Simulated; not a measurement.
# Li3Ag2: a trial structure relaxed, part 2 of 3

Where does Li3Ag2 go from the start given, tetradymite type (R-3m, No. 166)?

DFT PBE, scalar-relativistic, plane waves, PAW. The steps go on from the part before.

### 4 Full relaxation

Contents of input.yaml:

```yaml
crystal:
  lattice:
    - [1.506881766, 0.8699985933, 11.0292571988]
    - [-1.506881766, 0.8699985933, 11.0292571988]
    - [0.0, -1.7399971865, 11.0292571988]
  atoms:
    - { symbol: Li, position: [0.0, 0.0, 0.0] }
    - { symbol: Li, position: [0.2046766097, 0.2046766097, 0.2046766097] }
    - { symbol: Li, position: [0.7953233903, 0.7953233903, 0.7953233903] }
    - { symbol: Ag, position: [0.3978442065, 0.3978442065, 0.3978442065] }
    - { symbol: Ag, position: [0.6021557935, 0.6021557935, 0.6021557935] }
basis:
  ecutwfc: 420
kpoints:
  mp_grid: { grid: [12, 12, 12] }
hamiltonian:
  xc: pbe
scf:
  occupations: { method: gaussian, width: 0.1 }
output:
  forces: true
  stress: true
  eigenvalues: true
relax:
  adjacent_minimum: "off"
  f_tol: 0.01
  max_steps: 80
  cell: { stress_tol: 0.05 }
```

On the command line:

```bash
$ dft run input.yaml --threads 1 --pin off --max-ram 2560MiB --backend cpu --events-out ev --progress --plain --runs-dir out
```

What it wrote:

```text
Warning: RAYON_NUM_THREADS=1 ignored (pool sized by the plan → 1); use --threads N
basis.fft_grid_basis auto: the FFT boxes are laid along the combinations [[1, 0, -1], [0, 1, -1], [0, 0, 1]] of the cell's own vectors, 3.014, 3.014 and 11.166 Å long. The dense box has 24×24×75 points. Along the cell's own vectors, as sized, it would have 75×75×75, 9.77 times as many. Of the 12 symmetry operations that the crystal satisfies within crystal.symmetry.tolerance (time reversal apart; of a slab, those that keep its plane) the dense box along the cell's own vectors carries 12, and the one as laid loses 8 of those. basis.fft_grid_basis: typed keeps the cell's own vectors: state it where this run's energies or levels are differenced outside the engine with another run's, or held beside a run that keeps those vectors.
Engine: dft, aarch64-unknown-linux-gnu
Pseudopotentials: kind: paw
Pseudopotential: Li, paw, valence charge 3, recommended cutoff 420 eV (normal), Li.paw
Pseudopotential: Ag, paw, valence charge 19, recommended cutoff 420 eV (normal), Ag.paw
Functional definition: PBE
  parameter kappa = 0.804
  parameter beta = 0.06672455060314922
  exchange = pbe_x(kappa = kappa, mu = beta*pi^2/3)
  correlation = pbe_c(beta = beta)
Crystal: 5 atoms, lattice volume = 86.755 Å³
Basis set: ecut = 420 eV, 1651 PW (Γ), FFT grids on a1−a3, a2−a3, a3, exchange–correlation on 48×48×150 points (8 copies of the dense FFT grid, shifted against one another)
Bands: 29, of which v1, the nominal top of the filled ones, is band 24 counted from 1 (23 counted from 0)
Symmetry: 12 space group operations
Space group: R-3m (ITA 166), of the structure as read, at distance tolerance 4.4e-5 Å
k-points: 189 of 1728
Non-local potential: Li, projectors of the file, l = 0: 3, l = 1: 2, l = 2: 1
Non-local potential: Ag, projectors of the file, l = 0: 3, l = 1: 2, l = 2: 2, l = 3: 1
PAW form: soft (Blöchl's): semilocal exchange-correlation on the pseudo side does not see the compensation charge
PAW one-centre angular grid: Li, 110 points (default); XC on 64 Gauss nodes
PAW one-centre angular grid: Ag, 590 points (default); XC on 64 Gauss nodes
Initial density: superposition of atomic densities (neutral atoms: chi_scale 0, normalization atom), corrected by the library's trained network
Initial wavefunctions: pseudopotential atomic-orbital guess
Functional: x = pbe(κ = 0.804, μ = 0.2195149727645171), c = pbe(β = 0.06672455060314922)
SCF iter   1: F=—  HF=-15795.829235 eV  |F-HF|=—  |Δ(HF+E_count)|=         —  Δρ=1.32e-3  dr2=9.15e-3  ethr=1.77e-3  ⟨swp⟩=5.1  Hψ=19359  notcnv=0
preconditioner: auto → Kerker (q_TF=auto, 2.463 Å⁻¹)  [metal: Δε(μ)=0.009 eV  Ē_g=7.833 eV  σ=0.100 eV  W_gap=0.05  n_scr=20 (ndim 8)  ℏωp=19.9 eV  f_vac=0.000  D(μ)=1.26/eV (n_scr^D=4)]
SCF iter   2: F=—  HF=-15795.829515 eV  |F-HF|=—  |Δ(HF+E_count)|=   2.80e-4  Δρ=8.39e-4  dr2=4.95e-3  ethr=1.95e-5  ⟨swp⟩=1.4  Hψ=7076  notcnv=0
SCF iter   3: F=—  HF=-15795.828995 eV  |F-HF|=—  |Δ(HF+E_count)|=   5.20e-4  Δρ=2.29e-4  dr2=8.20e-5  ethr=1.05e-5  ⟨swp⟩=1.1  Hψ=5369  notcnv=0
SCF iter   4: F=—  HF=-15795.829014 eV  |F-HF|=—  |Δ(HF+E_count)|=   1.88e-5  Δρ=7.47e-5  dr2=4.40e-6  ethr=1.74e-7  ⟨swp⟩=2.2  Hψ=7897  notcnv=0
SCF iter   5: F=—  HF=-15795.829013 eV  |F-HF|=—  |Δ(HF+E_count)|=   3.13e-7  Δρ=2.08e-5  dr2=5.59e-7  ethr=9.36e-9  ⟨swp⟩=2.3  Hψ=8692  notcnv=0
SCF iter   6: F=—  HF=-15795.829013 eV  |F-HF|=—  |Δ(HF+E_count)|=   6.98e-8  Δρ=7.64e-6  dr2=1.52e-7  ethr=2.13e-10  ⟨swp⟩=7.2  Hψ=22008  notcnv=0
SCF iter   7: F=-15795.829013 eV  HF=-15795.829013 eV  |F-HF|=9.40e-9  |Δ(HF+E_count)|=   6.75e-9  Δρ=2.14e-6  dr2=1.33e-8  ethr=2.13e-10  ⟨swp⟩=3.2  Hψ=15721  notcnv=0
SCF 1 converged in 7 iterations: F = -15795.829013 eV  dr2 = 1.33e-8
relax step   1: F+E_penalty+E_count = -15795.82901329 eV  Δ(F+E_penalty+E_count) = +0.000e0 eV  max|allowed force component| = 5.251e-2 eV/Å  Δτ_max = 0.0000 Å  P = -0.410 GPa  Ω = 86.755 Å³  (7 SCF iters, dr2 threshold 1.00e-7 eV, accepted)
Crystal: 5 atoms, lattice volume = 84.269 Å³
Basis set: ecut = 420 eV, 1627 PW (Γ), FFT grids on a1−a3, a2−a3, a3, exchange–correlation on 48×48×150 points (8 copies of the dense FFT grid, shifted against one another)
Initial density: handed on by an earlier stage of this run
Initial wavefunctions: those handed on with the density
iter 1 solved again at ethr=5.31e-4 eV; its pass at ethr=3.10e-3 eV (dr2=2.49e-1 eV) is discarded
SCF iter   1: F=—  HF=-15795.878059 eV  |F-HF|=—  |Δ(HF+E_count)|=         —  Δρ=6.37e-3  dr2=2.49e-1  ethr=5.31e-4  ⟨swp⟩=1.0  Hψ=26329  notcnv=0
preconditioner: auto → Kerker (q_TF=auto, 2.475 Å⁻¹)  [metal: Δε(μ)=0.003 eV  Ē_g=7.732 eV  σ=0.100 eV  W_gap=0.02  n_scr=14 (ndim 8)  ℏωp=20.2 eV  f_vac=0.000  D(μ)=1.67/eV (n_scr^D=6)]
SCF iter   2: F=—  HF=-15795.857948 eV  |F-HF|=—  |Δ(HF+E_count)|=   2.01e-2  Δρ=3.64e-3  dr2=1.08e-1  ethr=5.29e-4  ⟨swp⟩=1.0  Hψ=5481  notcnv=0
SCF iter   3: F=—  HF=-15795.844991 eV  |F-HF|=—  |Δ(HF+E_count)|=   1.30e-2  Δρ=1.65e-3  dr2=1.09e-2  ethr=2.30e-4  ⟨swp⟩=1.1  Hψ=5864  notcnv=0
SCF iter   4: F=—  HF=-15795.843722 eV  |F-HF|=—  |Δ(HF+E_count)|=   1.27e-3  Δρ=3.96e-4  dr2=4.25e-4  ethr=2.32e-5  ⟨swp⟩=1.1  Hψ=6168  notcnv=0
SCF iter   5: F=—  HF=-15795.843658 eV  |F-HF|=—  |Δ(HF+E_count)|=   6.44e-5  Δρ=8.51e-5  dr2=5.36e-6  ethr=9.04e-7  ⟨swp⟩=2.1  Hψ=7714  notcnv=0
SCF iter   6: F=—  HF=-15795.843658 eV  |F-HF|=—  |Δ(HF+E_count)|=   1.05e-7  Δρ=2.29e-5  dr2=8.19e-7  ethr=1.06e-9  ⟨swp⟩=6.9  Hψ=23350  notcnv=0
SCF iter   7: F=-15795.843658 eV  HF=-15795.843658 eV  |F-HF|=2.51e-8  |Δ(HF+E_count)|=   3.37e-8  Δρ=9.27e-6  dr2=1.06e-7  ethr=1.06e-9  ⟨swp⟩=3.5  Hψ=14967  notcnv=0
SCF 2 converged in 7 iterations: F = -15795.843658 eV  dr2 = 1.06e-7
relax step   2: F+E_penalty+E_count = -15795.84365775 eV  Δ(F+E_penalty+E_count) = -1.464e-2 eV  max|allowed force component| = 4.595e-2 eV/Å  Δτ_max = 0.0587 Å  P = +0.630 GPa  Ω = 84.269 Å³  energy of the carried Pulay correction = +4.366e-4 eV  (7 SCF iters, dr2 threshold 5.00e-7 eV, accepted)
Crystal: 5 atoms, lattice volume = 85.740 Å³
Basis set: ecut = 420 eV, 1645 PW (Γ), FFT grids on a1−a3, a2−a3, a3, exchange–correlation on 48×48×150 points (8 copies of the dense FFT grid, shifted against one another)
iter 1 solved again at ethr=2.26e-4 eV; its pass at ethr=3.10e-3 eV (dr2=1.06e-1 eV) is discarded
SCF iter   1: F=—  HF=-15795.863311 eV  |F-HF|=—  |Δ(HF+E_count)|=         —  Δρ=4.00e-3  dr2=1.04e-1  ethr=2.26e-4  ⟨swp⟩=1.0  Hψ=26492  notcnv=0
preconditioner: auto → Kerker (q_TF=auto, 2.468 Å⁻¹)  [metal: Δε(μ)=0.008 eV  Ē_g=7.927 eV  σ=0.100 eV  W_gap=0.05  n_scr=14 (ndim 8)  ℏωp=20.1 eV  f_vac=0.000  D(μ)=1.47/eV (n_scr^D=6)]
SCF iter   2: F=—  HF=-15795.855071 eV  |F-HF|=—  |Δ(HF+E_count)|=   8.24e-3  Δρ=2.42e-3  dr2=4.93e-2  ethr=2.21e-4  ⟨swp⟩=1.0  Hψ=5481  notcnv=0
SCF iter   3: F=—  HF=-15795.848829 eV  |F-HF|=—  |Δ(HF+E_count)|=   6.24e-3  Δρ=9.47e-4  dr2=3.28e-3  ethr=1.05e-4  ⟨swp⟩=1.0  Hψ=5488  notcnv=0
SCF iter   4: F=—  HF=-15795.848487 eV  |F-HF|=—  |Δ(HF+E_count)|=   3.43e-4  Δρ=3.01e-4  dr2=2.21e-4  ethr=6.98e-6  ⟨swp⟩=1.5  Hψ=7239  notcnv=0
SCF iter   5: F=—  HF=-15795.848495 eV  |F-HF|=—  |Δ(HF+E_count)|=   8.03e-6  Δρ=8.63e-5  dr2=6.89e-6  ethr=4.70e-7  ⟨swp⟩=2.0  Hψ=7200  notcnv=0
SCF iter   6: F=-15795.848493 eV  HF=-15795.848494 eV  |F-HF|=2.30e-7  |Δ(HF+E_count)|=   1.06e-6  Δρ=1.73e-5  dr2=4.85e-7  ethr=1.06e-9  ⟨swp⟩=4.8  Hψ=23386  notcnv=0
SCF 3 converged in 6 iterations: F = -15795.848493 eV  dr2 = 4.85e-7
relax step   3: F+E_penalty+E_count = -15795.84849341 eV  Δ(F+E_penalty+E_count) = -4.836e-3 eV  max|allowed force component| = 1.794e-2 eV/Å  Δτ_max = 0.0411 Å  P = +0.111 GPa  Ω = 85.740 Å³  energy of the carried Pulay correction = +1.768e-4 eV  (6 SCF iters, dr2 threshold 5.00e-7 eV, accepted)
Crystal: 5 atoms, lattice volume = 86.175 Å³
Basis set: ecut = 420 eV, 1657 PW (Γ), FFT grids on a1−a3, a2−a3, a3, exchange–correlation on 48×48×150 points (8 copies of the dense FFT grid, shifted against one another)
iter 1 solved again at ethr=1.79e-6 eV; its pass at ethr=3.10e-3 eV (dr2=8.40e-4 eV) is discarded
SCF iter   1: F=—  HF=-15795.848734 eV  |F-HF|=—  |Δ(HF+E_count)|=         —  Δρ=7.74e-4  dr2=9.94e-4  ethr=1.79e-6  ⟨swp⟩=2.2  Hψ=25553  notcnv=0
preconditioner: auto → Kerker (q_TF=auto, 2.466 Å⁻¹)  [metal: Δε(μ)=0.012 eV  Ē_g=7.808 eV  σ=0.100 eV  W_gap=0.07  n_scr=14 (ndim 8)  ℏωp=20.0 eV  f_vac=0.000  D(μ)=1.71/eV (n_scr^D=6)]
SCF iter   2: F=—  HF=-15795.848540 eV  |F-HF|=—  |Δ(HF+E_count)|=   1.95e-4  Δρ=3.87e-4  dr2=3.34e-4  ethr=1.79e-6  ⟨swp⟩=2.4  Hψ=7750  notcnv=0
SCF iter   3: F=—  HF=-15795.848465 eV  |F-HF|=—  |Δ(HF+E_count)|=   7.45e-5  Δρ=1.50e-4  dr2=7.29e-5  ethr=7.11e-7  ⟨swp⟩=1.2  Hψ=5606  notcnv=0
SCF iter   4: F=—  HF=-15795.848487 eV  |F-HF|=—  |Δ(HF+E_count)|=   2.18e-5  Δρ=5.37e-5  dr2=1.12e-5  ethr=1.55e-7  ⟨swp⟩=2.1  Hψ=7600  notcnv=0
SCF iter   5: F=—  HF=-15795.848484 eV  |F-HF|=—  |Δ(HF+E_count)|=   3.25e-6  Δρ=1.62e-5  dr2=1.63e-7  ethr=2.38e-8  ⟨swp⟩=1.1  Hψ=5501  notcnv=0
SCF iter   6: F=-15795.848484 eV  HF=-15795.848484 eV  |F-HF|=8.14e-9  |Δ(HF+E_count)|=   1.83e-8  Δρ=4.26e-6  dr2=1.65e-8  ethr=1.09e-10  ⟨swp⟩=4.5  Hψ=18857  notcnv=0
SCF 4 converged in 6 iterations: F = -15795.848484 eV  dr2 = 1.65e-8
relax step   4: F+E_penalty+E_count = -15795.84848369 eV  Δ(F+E_penalty+E_count) = +9.714e-6 eV  max|allowed force component| = 1.065e-2 eV/Å  Δτ_max = 0.0096 Å  P = -0.123 GPa  Ω = 86.175 Å³  energy of the carried Pulay correction = +1.008e-4 eV  (6 SCF iters, dr2 threshold 5.14e-8 eV, accepted)
Crystal: 5 atoms, lattice volume = 85.928 Å³
iter 1 solved again at ethr=4.09e-7 eV; its pass at ethr=3.10e-3 eV (dr2=1.92e-4 eV) is discarded
SCF iter   1: F=—  HF=-15795.848670 eV  |F-HF|=—  |Δ(HF+E_count)|=         —  Δρ=3.44e-4  dr2=2.41e-4  ethr=4.09e-7  ⟨swp⟩=2.3  Hψ=24909  notcnv=0
preconditioner: auto → Kerker (q_TF=auto, 2.467 Å⁻¹)  [metal: Δε(μ)=0.003 eV  Ē_g=7.810 eV  σ=0.100 eV  W_gap=0.01  n_scr=14 (ndim 8)  ℏωp=20.0 eV  f_vac=0.000  D(μ)=1.71/eV (n_scr^D=6)]
SCF iter   2: F=—  HF=-15795.848635 eV  |F-HF|=—  |Δ(HF+E_count)|=   3.49e-5  Δρ=1.43e-4  dr2=4.91e-5  ethr=4.09e-7  ⟨swp⟩=2.2  Hψ=7293  notcnv=0
SCF iter   3: F=—  HF=-15795.848665 eV  |F-HF|=—  |Δ(HF+E_count)|=   2.99e-5  Δρ=6.24e-5  dr2=1.07e-5  ethr=1.04e-7  ⟨swp⟩=1.0  Hψ=5481  notcnv=0
SCF iter   4: F=—  HF=-15795.848655 eV  |F-HF|=—  |Δ(HF+E_count)|=   9.79e-6  Δρ=2.06e-5  dr2=6.09e-7  ethr=2.28e-8  ⟨swp⟩=2.1  Hψ=7630  notcnv=0
SCF iter   5: F=—  HF=-15795.848655 eV  |F-HF|=—  |Δ(HF+E_count)|=   1.12e-7  Δρ=7.39e-6  dr2=6.21e-8  ethr=1.30e-9  ⟨swp⟩=2.3  Hψ=7880  notcnv=0
SCF iter   6: F=-15795.848655 eV  HF=-15795.848655 eV  |F-HF|=3.95e-9  |Δ(HF+E_count)|=   9.78e-9  Δρ=1.94e-6  dr2=5.19e-9  ethr=9.43e-11  ⟨swp⟩=4.0  Hψ=17417  notcnv=0
SCF 5 converged in 6 iterations: F = -15795.848655 eV  dr2 = 5.19e-9
relax step   5: F+E_penalty+E_count = -15795.84865465 eV  Δ(F+E_penalty+E_count) = -1.710e-4 eV  max|allowed force component| = 4.079e-5 eV/Å  Δτ_max = 0.0028 Å  P = -0.002 GPa  Ω = 85.928 Å³  energy of the carried Pulay correction = +1.439e-4 eV  (6 SCF iters, dr2 threshold 4.43e-8 eV, accepted)
Basis set: ecut = 420 eV, 1657 PW (Γ), FFT grids on a1−a3, a2−a3, a3, exchange–correlation on 40×40×160 points (8 copies of the dense FFT grid, shifted against one another)
Initial wavefunctions: pseudopotential atomic-orbital guess (no wavefunctions were taken with the density)
iter 1 solved again at ethr=5.63e-9 eV; its pass at ethr=3.10e-3 eV (dr2=2.65e-6 eV) is discarded
SCF iter   1: F=—  HF=-15795.848505 eV  |F-HF|=—  |Δ(HF+E_count)|=         —  Δρ=6.22e-5  dr2=3.97e-7  ethr=5.63e-9  ⟨swp⟩=3.8  Hψ=34264  notcnv=0
preconditioner: auto → Kerker (q_TF=auto, 2.467 Å⁻¹)  [metal: Δε(μ)=0.002 eV  Ē_g=7.814 eV  σ=0.100 eV  W_gap=0.01  n_scr=14 (ndim 8)  ℏωp=20.0 eV  f_vac=0.000  D(μ)=1.71/eV (n_scr^D=6)]
SCF iter   2: F=—  HF=-15795.848501 eV  |F-HF|=—  |Δ(HF+E_count)|=   4.48e-6  Δρ=3.14e-5  dr2=1.00e-7  ethr=8.45e-10  ⟨swp⟩=2.0  Hψ=8451  notcnv=0
SCF iter   3: F=—  HF=-15795.848503 eV  |F-HF|=—  |Δ(HF+E_count)|=   2.32e-6  Δρ=4.82e-6  dr2=5.78e-9  ethr=2.13e-10  ⟨swp⟩=2.2  Hψ=8296  notcnv=0
SCF iter   4: F=—  HF=-15795.848503 eV  |F-HF|=—  |Δ(HF+E_count)|=   3.19e-8  Δρ=7.93e-7  dr2=4.52e-10  ethr=1.23e-11  ⟨swp⟩=2.0  Hψ=9379  notcnv=0
SCF iter   5: F=—  HF=-15795.848503 eV  |F-HF|=—  |Δ(HF+E_count)|=  4.26e-10  Δρ=1.65e-7  dr2=7.76e-11  ethr=1.00e-12  ⟨swp⟩=4.4  Hψ=18890  notcnv=0
SCF iter   6: F=-15795.848503 eV  HF=-15795.848503 eV  |F-HF|=1.64e-11  |Δ(HF+E_count)|=    0.00e0  Δρ=7.56e-8  dr2=1.12e-11  ethr=1.00e-12  ⟨swp⟩=3.5  Hψ=15429  notcnv=0
SCF 6 converged in 6 iterations: F = -15795.848503 eV  dr2 = 1.12e-11
relax step   6: F+E_penalty+E_count = -15795.84850309 eV  Δ(F+E_penalty+E_count) = +1.516e-4 eV  max|allowed force component| = 7.047e-5 eV/Å  Δτ_max = 0.0000 Å  P = -0.001 GPa  Ω = 85.928 Å³  stress off target by 3.37e-3 GPa  SCF on the basis re-selected at this cell (its energy is not comparable with the rows above)  (6 SCF iters)
basis re-selected at this cell: Δ(F+E_penalty+E_count) = +1.516e-4 eV, ΔP = +0.000 GPa vs the last step (what re-selecting the basis moved, of the pressure what is left beyond the Pulay correction that the steps carried, after the strain that the cell walked since its last selection, with what the two solves' SCF thresholds leave and, on support functions, any second-order correction that the steps lacked; it is no measure of the basis error at this ecutwfc). The dense FFT grid was sized anew with the basis: this SCF ran on 20×20×80 points, the steps before it on 24×24×75, so part of this shift can come from that change (see relax.cell in the input reference). This SCF's stress stands 3.37e-3 GPa from its target on what of the cell is left free (relax.cell.stress_tol is 5.00e-2 GPa) and its largest allowed force component is 7.05e-5 eV/Å (relax.f_tol is 1.00e-2 eV/Å): within both
SCF converged after 6 iterations
Free energy (F): -15795.848503 eV
Harris-Foulkes:  -15795.848503 eV  (|F-HF|=1.64e-11)
Internal energy: -15795.839971 eV  (E = F + TS)
E sigma→0 (E₀):  -15795.844237 eV
Entropy (-TS):   -0.008532 eV (-1.706 meV/atom)
Fermi energy:    7.793354 eV
--- Per-component energies (eV) ---
  E_band       = -1045.966420
  E_kinetic    = 1119.307048
  E_local      = -8986.967412  (includes V_loc(G=0)·N_el)
  E_nonlocal   = 58.856990
  E_hartree    = 4066.445882
  E_xc         = -401.177291
  E_vxc        = -510.226854  (∫ρ·V_xc dr)
  E_paw        = -7866.135693  (= ΣΔE_a)
  E_vpaw       = -859.828940  (= ΣTr[D̂ρ^β])
  E_aug_tail   = 0.000636  (compensation charges beyond the density's cutoff)
  E_ewald      = -3786.170132
  E_smearing   = -0.008532  (= −TS)
  E_closure    = 0.000000  (closes the sum)
  Σ components = -15795.848503   (vs F -15795.848503, Δ=0.00e0)
--- Forces (eV/Å), atoms counted from 1 ---
  atom   1  Li     0.00000000     0.00000000     0.00000000
  atom   2  Li     0.00000000    -0.00000000    -0.00007047
  atom   3  Li    -0.00000000     0.00000000     0.00007047
  atom   4  Ag     0.00000000    -0.00000000    -0.00006951
  atom   5  Ag     0.00000000     0.00000000     0.00006951
  max |Σ_I F_I| component: 7.23e-20 eV/Å
--- Stress (GPa, compression-positive) ---
       -0.000474       0.000000       0.000000
        0.000000      -0.000474      -0.000000
        0.000000      -0.000000      -0.003366
  P = ⅓ Tr σ = -0.0014 GPa (-0.014 kbar)
--- Band table (eV; the first three rows and the last of 189) ---
  k-point 0: bands = ["-84.2630", "-84.2630", "-47.8031", "-47.8029", "-47.6468", "-47.6468", "-47.6468", "-47.6468", "-38.4655", "-38.4559", "-38.3956", "1.5784", "1.6885", "2.7089", "3.2202", "3.2642", "3.2642", "3.2668", "3.2668", "4.0080", "4.0080", "4.0120", "4.0120", "4.7640", "6.9875", "7.1244", "13.2801", "14.3220", "20.5397"]
  k-point 1: bands = ["-84.2625", "-84.2625", "-47.8023", "-47.8022", "-47.6529", "-47.6529", "-47.6483", "-47.6483", "-38.4641", "-38.4549", "-38.3945", "1.7542", "1.8560", "2.7531", "3.2118", "3.2186", "3.2728", "3.3497", "3.3523", "3.8016", "3.8588", "3.9883", "3.9951", "4.9857", "7.1556", "7.4056", "13.3526", "14.3953", "20.0719"]
  k-point 2: bands = ["-84.2611", "-84.2611", "-47.8004", "-47.8003", "-47.6695", "-47.6694", "-47.6526", "-47.6526", "-38.4605", "-38.4521", "-38.3912", "2.2001", "2.2594", "2.8799", "3.1314", "3.1642", "3.3981", "3.4362", "3.5902", "3.5930", "3.5933", "3.9367", "3.9483", "5.4501", "7.6569", "8.0663", "13.5591", "14.5806", "18.1503"]
  k-point 188: bands = ["-84.2630", "-84.2630", "-47.8031", "-47.8029", "-47.6468", "-47.6468", "-47.6468", "-47.6468", "-38.4655", "-38.4559", "-38.3956", "1.5885", "1.6808", "2.7584", "3.0871", "3.2642", "3.2642", "3.2668", "3.2668", "4.0080", "4.0080", "4.0120", "4.0120", "5.3565", "5.7008", "8.1208", "12.1654", "16.4429", "17.4729"]
--- Relaxed structure (5 steps of the walk, 5 accepted, 1 SCFs on fresh bases) ---
  F+E_penalty+E_count = -15795.84850309 eV   max|allowed force component| = 7.047e-5 eV/Å   (the final SCF, on the basis selected at the relaxed cell)
  cell:  # Å, volume = 85.9280 Å³
    - [1.4823579896273689, 0.8558397843638127, 11.288542646643933]
    - [-1.4823579896273689, 0.8558397843638127, 11.288542646643933]
    - [7.805918600123194e-34, -1.7116795686764494, 11.288542646647814]
  atoms:
    - { symbol: Li, position: [1.6514798929034342e-19, 1.6514798929034344e-19, 1.651479892979e-19] }
    - { symbol: Li, position: [0.20393929576257766, 0.20393929576257766, 0.20393929576257763] }
    - { symbol: Li, position: [0.7960607042374225, 0.7960607042374225, 0.7960607042374225] }
    - { symbol: Ag, position: [0.3982644890842987, 0.3982644890842987, 0.3982644890842987] }
    - { symbol: Ag, position: [0.6017355109157013, 0.6017355109157013, 0.601735510915701] }
```

Wall time 2.8 min (1 thread of Arm Neoverse V1, shared host); peak memory 0.61 GiB.

Relaxation path:

| step | energy from step 1 (eV/cell) | largest force component (eV/Å) | pressure (GPa) | volume (Å³) |
| --- | --- | --- | --- | --- |
| 1 | 0.0000 | 0.0525 | -0.41 | 86.76 |
| 2 | -0.0146 | 0.0459 | 0.63 | 84.27 |
| 3 | -0.0195 | 0.0179 | 0.11 | 85.74 |
| 4 | -0.0195 | 0.0107 | -0.12 | 86.17 |
| 5 | -0.0196 | 0.0000 | 0.00 | 85.93 |
| 6 | -0.0195 | 0.0001 | 0.00 | 85.93 |

Step 1 is the start. Step 6 repeats the geometry before it on a plane-wave basis chosen anew for that cell, so its energy need not be comparable with the rows above.

Lengths and angles in the start's conventional setting:

|  | before | after | change |
| --- | --- | --- | --- |
| a (Å) | 3.014 | 2.965 | -1.6 % |
| b (Å) | 3.014 | 2.965 | -1.6 % |
| c (Å) | 33.088 | 33.866 | +2.4 % |
| volume (Å³/atom) | 17.35 | 17.19 | -1.0 % |
| shortest distance (Å) | 2.745 | 2.774 | +1.1 % |
| space group (0.01 Å) | R-3m | R-3m | same |

The run keeps the 12 symmetry operations of the start, so it could not have lowered the symmetry.

### 5 Changing settings: hubbard.sites [{species: Ag, l: d, u_eff: 1.0}], hubbard.double_counting amf

Contents of input.yaml:

```yaml
crystal:
  lattice:
    - [1.4823579896, 0.8558397844, 11.2885426466]
    - [-1.4823579896, 0.8558397844, 11.2885426466]
    - [0.0, -1.7116795687, 11.2885426466]
  atoms:
    - { symbol: Li, position: [0.0, 0.0, 0.0] }
    - { symbol: Li, position: [0.2039392958, 0.2039392958, 0.2039392958] }
    - { symbol: Li, position: [0.7960607042, 0.7960607042, 0.7960607042] }
    - { symbol: Ag, position: [0.3982644891, 0.3982644891, 0.3982644891] }
    - { symbol: Ag, position: [0.6017355109, 0.6017355109, 0.6017355109] }
basis:
  ecutwfc: 420
kpoints:
  mp_grid: { grid: [12, 12, 12] }
hamiltonian:
  xc: pbe
  hubbard: { sites: [{ species: Ag, l: d, u_eff: 1.0 }], double_counting: amf }
scf:
  occupations: { method: gaussian, width: 0.1 }
output:
  forces: true
  eigenvalues: true
  stress: true
```

On the command line:

```bash
$ dft run input.yaml --threads 1 --pin off --max-ram 2560MiB --backend cpu --events-out ev --progress --plain --runs-dir out
```

What it wrote, shortened:

```text
Warning: RAYON_NUM_THREADS=1 ignored (pool sized by the plan → 1); use --threads N
[...]
Li: projections on atomic orbitals take those of the free atom 1s2 2s1, of charge +0.00 (hamiltonian.pseudopotentials.projection_atoms); the dataset's partial waves leave at most 8.9e-11 of an orbital's norm unspanned inside its sphere
[...]
  atom   2  Li    -0.00000000    -0.00000000    -0.00004113
  atom   3  Li     0.00000000     0.00000000     0.00004113
  atom   4  Ag     0.00000000    -0.00000000    -0.00008096
  atom   5  Ag     0.00000000     0.00000000     0.00008096
[...]
--- Stress (GPa, compression-positive) ---
       -0.001031       0.000000       0.000000
        0.000000      -0.001031      -0.000000
        0.000000      -0.000000      -0.003223
  P = ⅓ Tr σ = -0.0018 GPa (-0.018 kbar)
--- Band table (eV; the first three rows and the last of 189) ---
[...]
Occupation matrices written to <dir>
```

Run time: 39 s. Hardware: 1 thread of Arm Neoverse V1, shared host; peak memory 0.82 GiB.

```
    run     ending                                       energy change  pressure (GPa)  gap (eV)  force (eV/Å)  cycles     time
 step 4  converged                                                   0             0.0      0.00          0.00       -  2.8 min
variant  converged  0.0 meV/atom (U changed: no physical gain or loss)             0.0      0.00          0.00       9     39 s
```

Changing the Hubbard U hardly moves the energy: 0.0 meV/atom.

[end of part 2 of 3]
